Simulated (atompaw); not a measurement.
# Indium: generating and testing a PAW (atompaw) potential

Do these settings give a usable potential? It is generated, then checked for scattering, ghosts and hardness.

The numbers are computed with atompaw 4.2.0.5 (PBEsol, scalar-relativistic, spin-unpolarised reference atom).

**1. Settings**

Typed settings, in words:

| Quantity | Value |
| --- | --- |
| element | indium (In, Z = 49) |
| type | PAW |
| frozen core | [Kr] |
| valence charge | 13 |
| reference configuration | 4d10 5s2 5p1 |
| partial waves | 5s (bound): rc 2.55 bohr; 5s channel at -0.15 Ry: rc 2.05 bohr; 5p (bound): rc 2.55 bohr; 5p channel at 0.95 Ry: rc 2.55 bohr; 4d (bound): rc 2.00 bohr; 4d channel at 0.75 Ry: rc 2.55 bohr |
| local potential | troulliermartins scheme with l = 3 at 0.5 Ry, radius 2.20 bohr |
| core correction | smooth core density matched at 1.80 bohr |
| augmentation charge | besselshape compensation charge, radius 2.40 bohr; PAW radius 2.55 bohr; waves and projectors: custom polynom gramschmidtortho |

The outer shells as boxes (Hund's rule for the drawing; the calculation is spin-unpolarised):

```
[Kr] core
4d [↑↓][↑↓][↑↓][↑↓][↑↓]
5s [↑↓]
5p [↑ ][  ][  ]
```

The nodes and maxima of the atom's own shells, from an earlier all-electron run, set the scale for the radii.

All-electron outer shells of the reference configuration (PBEsol, scalar-relativistic, ld1.x):

```tsv
shell	level (eV)	outermost node (bohr)	outermost maximum (bohr)
4s	-119.51	0.41	0.77
4p	-78.02	0.42	0.82
4d	-18.59	0.40	0.94
5s	-8.25	1.02	2.16
5p	-2.52	1.14	2.85
```

**2. Generating the potential**

In.input reads:

```
In 49
GGA-PBESOL scalarrelativistic loggrid 1500 logderivrange -3 5 201
5 5 4 0 0 0
5 1 1
0 0 0
c
c
c
c
v
c
c
c
v
c
v
2
2.55 2.40 2.20 1.80
y
-0.15
n
y
0.95
n
y
0.75
n
custom polynom gramschmidtortho besselshape
3 0.5 troulliermartins
2.55
2.05
2.55
2.55
2.00
2.55
PWSCFOUT
UPFDX 0.0125d0 UPFXMIN -7.d0 UPFZMESH 49.d0
END
```

The run is started by

```
$ atompaw < In.input > In.log
```

Output in the file In (summary file):

```text
 Completed calculations for In (AE)

 Exchange-correlation type: GGA, Perdew-Burke-Ernzerhof modified (PBEsol)

 Radial integration grid is logarithmic 
 r0 =   1.7725997E-04 h =   8.6857385E-03   n =      1500 rmax =   8.0000000E+01

 Scalar relativistic calculation

 AEatom converged in  32 iterations
   nz     =  49.00
   delta  =       3.070959994154E-17

 All Electron Orbital energies:         
  n  l      occupancy      energy
  1  0      2.0000000E+00 -2.0388153E+03
  2  0      2.0000000E+00 -3.0528823E+02
  3  0      2.0000000E+00 -5.7912206E+01
  4  0      2.0000000E+00 -8.7835244E+00
  5  0      2.0000000E+00 -6.0678872E-01
  2  1      6.0000000E+00 -2.7405965E+02
  3  1      6.0000000E+00 -4.7687378E+01
  4  1      6.0000000E+00 -5.7342776E+00
  5  1      1.0000000E+00 -1.8513019E-01
  3  2      1.0000000E+01 -3.1802158E+01
  4  2      1.0000000E+01 -1.3664223E+00

 Total energy
   Total                    :   -11757.91864702931525

 ---
 Completed calculations for In (SC)

 Exchange-correlation type: GGA, Perdew-Burke-Ernzerhof modified (PBEsol)

 Radial integration grid is logarithmic 
 r0 =   1.7725997E-04 h =   8.6857385E-03   n =      1500 rmax =   8.0000000E+01

 Scalar relativistic calculation

 SCatom converged in   3 iterations
   nz     =  49.00
   delta  =       4.466206772123E-17

 Valence Electron Orbital energies:         
  n  l      occupancy      energy
   5  0      2.0000000E+00 -6.0678872E-01
   5  1      1.0000000E+00 -1.8513019E-01
   4  2      1.0000000E+01 -1.3664223E+00

 Total energy
   Total                    :   -11757.91864702933890
   Valence                  :     -405.18836800343018

 PAW parameters: 
       lmax =            2
         rc =    2.5661515711738305     
        irc =         1104
   rc_shape =    2.4147670767205942     
    rc_vloc =    2.2138626336489495     
    rc_core =    1.8129386593712764     
   Vloc: Norm-conserving Troullier-Martins with l= 3;e=   5.0000E-01
   Projector type: polynomial pseudization + Gram-Schmidt ortho.
   Bessel compensation charge shape zeroed at   2.4148E+00

 Number of basis functions     6
 No.   n  nodes  l      Energy         Cp coeff         Occ
  1    5    4    0   -0.6067887E+00  0.1000000E+01  0.2000000E+01
  2  999    5    0   -0.1500000E+00  0.4578415E-01  0.0000000E+00
  3    5    3    1   -0.1851302E+00  0.1000000E+01  0.1000000E+01
  4  999    4    1    0.9500000E+00  0.6412137E-02  0.0000000E+00
  5    4    1    2   -0.1366422E+01  0.1000000E+01  0.1000000E+02
  6  999    2    2    0.7500000E+00 -0.2604628E+00  0.0000000E+00

 Eigenvalues of overlap operator (in the basis of projectors):
    1        9.94761353E-02
    2        1.09293865E+00
    3        1.47048080E+00
    4        6.21006483E+00
    5        2.95014807E+01
    6        2.30136152E+05

 Orbital leakage outside PAW augmentation regions
   orb  is_core?  %out_of_sphere
   1 0    T           0.00
   2 0    T          -0.00
   3 0    T           0.00
   4 0    T           0.01
   5 0    F          45.50
   2 1    T           0.00
   3 1    T           0.00
   4 1    T           0.05
   5 1    F          75.63
   3 2    T           0.00
   4 2    F           2.01

 Summary of PAW energies
   Total valence energy     :   -405.19373787868000
   Smooth energy            :     13.82924929310908
   One center               :   -419.02298717178905
   Smooth kinetic           :     24.57534953992696
   Vloc energy              :    -11.16978065006461
   Smooth exch-corr         :     -8.15378559192446
   One-center xc            :   -305.42794329603225
```

Run time: 2.7 s. Hardware: 1 thread, shared host.

Partial waves on a coarse radial grid (AE all-electron, PS pseudo):

```
r (bohr)    5s AE   5s PS    5p AE   5p PS
   0.098  -0.1315  0.0393  -0.0627  0.0014
   0.196   0.1391  0.0788   0.1076  0.0057
   0.294   0.1916  0.1185   0.1236  0.0129
   0.392   0.0194  0.1587   0.0190  0.0230
   0.490  -0.1774  0.1993  -0.1021  0.0359
   0.588  -0.2976  0.2403  -0.1864  0.0517
   0.687  -0.3236  0.2821  -0.2211  0.0704
   0.785  -0.2735  0.3236  -0.2119  0.0916
   0.883  -0.1759  0.3651  -0.1719  0.1154
   0.981  -0.0549  0.4062  -0.1128  0.1416
   1.079   0.0720  0.4465  -0.0442  0.1698
   1.177   0.1939  0.4856   0.0274  0.1998
   1.275   0.3043  0.5229   0.0978  0.2313
   1.373   0.4003  0.5578   0.1644  0.2637
   1.471   0.4809  0.5900   0.2257  0.2966
   1.569   0.5465  0.6187   0.2810  0.3294
   1.667   0.5981  0.6434   0.3302  0.3615
   1.765   0.6371  0.6638   0.3734  0.3924
   1.863   0.6649  0.6795   0.4108  0.4215
   1.962   0.6832  0.6903   0.4432  0.4486
   2.060   0.6930  0.6960   0.4703  0.4727
   2.158   0.6957  0.6968   0.4928  0.4937
   2.256   0.6926  0.6929   0.5113  0.5115
   2.354   0.6847  0.6847   0.5260  0.5260
   2.452   0.6727  0.6727   0.5373  0.5373
   2.550   0.6576  0.6576   0.5457  0.5457
```

**3. Does it scatter like the atom?**

Taken from the files of the generation run. The phase is arctan(r·u′/u) with u = r·R, unwrapped, with energies in Ry. A pole is an energy at which the radial function vanishes at the test radius. The pseudo phase is shifted by a multiple of π to meet the all-electron one at the reference energy. Levels narrower than the energy grid can be missing from the poles. The last column is the largest difference on the grid between −1 and +1 Ry.

| channel | radius (bohr) | reference (Ry) | poles AE | poles PS | window around the reference with phases within 0.05 rad (Ry) | largest difference near zero (rad) |
| --- | --- | --- | --- | --- | --- | --- |
| s | 2.57 | -0.61 | 1.11 | -2.59, 1.11 | -2.5 to 3.8 | 0.000 |
| p | 2.57 | -0.19 | 2.39 | 2.39 | the whole range | 0.000 |
| d | 2.57 | -1.37 | -1.25, 4.72 | -1.25, 3.23 | below 1.5 | 0.002 |

Phases (rad) along the scan:

```csv
E (Ry),d AE,d PS,p AE,p PS
-3.00,1.337,1.335,1.318,1.319
-2.52,1.307,1.304,1.288,1.289
-2.04,1.248,1.244,1.246,1.246
-1.56,0.850,0.844,1.182,1.182
-1.08,-1.700,-1.701,1.069,1.069
-0.60,-1.823,-1.825,0.829,0.829
-0.12,-1.904,-1.906,0.171,0.171
0.36,-2.010,-2.010,-0.811,-0.811
0.84,-2.197,-2.198,-1.234,-1.234
1.32,-2.633,-2.651,-1.406,-1.406
1.80,-3.532,-3.644,-1.498,-1.498
2.28,-4.162,-4.289,-1.559,-1.559
2.76,-4.417,-4.552,-1.606,-1.606
3.24,-4.542,-4.714,-1.648,-1.647
3.72,-4.617,-4.888,-1.689,-1.688
4.20,-4.669,-5.284,-1.736,-1.735
4.68,-4.709,-6.742,-1.798,-1.795
```

**4. Plane-wave convergence, by spherical Bessel functions**

This step uses the generator's waves and projectors in a separate script. Basis: spherical Bessel functions vanishing at 20 bohr, q² up to the cutoff; potential fixed at the reference.

All-electron valence levels (Ry): 5s -0.6068, 5p -0.1851, 4d -1.3664. The lowest levels of each channel (Ry) by cutoff; the last column sums, over occupied levels, occupation times the distance from the level at 400 Ry. A positive value at high cutoff is not a bound level.

```csv
cutoff (Ry),s #1,s #2,p #1,p #2,d #1,f #1,Σ f·Δε (mRy)
8,-0.6066,-0.0242,-0.1848,0.0263,0.0460,0.1006,14124.7
15,-2.3500,-0.6067,-0.7768,-0.1850,-0.9130,0.1006,4534.1
25,-2.5327,-0.6068,-4.1328,-0.1851,-1.3638,0.1005,26.6
40,-2.5988,-0.6068,-4.4652,-0.1851,-1.3660,0.1005,3.7
55,-2.6012,-0.6068,-4.4676,-0.1851,-1.3663,0.1005,1.2
60,-2.6015,-0.6068,-4.4683,-0.1851,-1.3663,0.1005,0.8
80,-2.6024,-0.6068,-4.4692,-0.1851,-1.3664,0.1005,0.2
400,-2.6025,-0.6068,-4.4693,-0.1851,-1.3664,0.1005,0.0
```

The sum stays within 10 mRy from 40 Ry and within 1 mRy from 60 Ry. The sum leaves out empty levels, which can need more. Ghost test: ghost states, bound below the all-electron valence or empty levels of the same l: p at -60.8 eV, s at -35.4 eV.

**5. Summary of results**

| quantity | value |
| --- | --- |
| cutoffs for 10 and 1 mRy, occupied levels | 40 Ry and 60 Ry |
| bound ghosts | p at -60.81 eV, s at -35.41 eV |
| largest phase difference near zero energy, channels read | 0.002 rad |
| lowest eigenvalue of the overlap (Bessel basis) | 0.020 (s) |
| share of valence orbitals outside the PAW sphere | 5s 46 %, 5p 76 %, 4d 2 % |
| UPF file | written |

**Reading.** A bound ghost (p, s) makes it unfit for use: electrons can fall into a state that the atom doesn't have. It counts as of middling hardness, with 40 Ry needed at the looser tolerance. The slowest occupied level is 4d: taken alone it needs 40 Ry to come within 1 mRy, against 6 Ry or less for 5s. Near zero energy the phases of the channels with partial waves agree within 0.002 rad. The pseudo curves have a pole with no partner nearby in the atom's: s at -2.59 Ry. These are tests on the free atom; a crystal test is still owed.
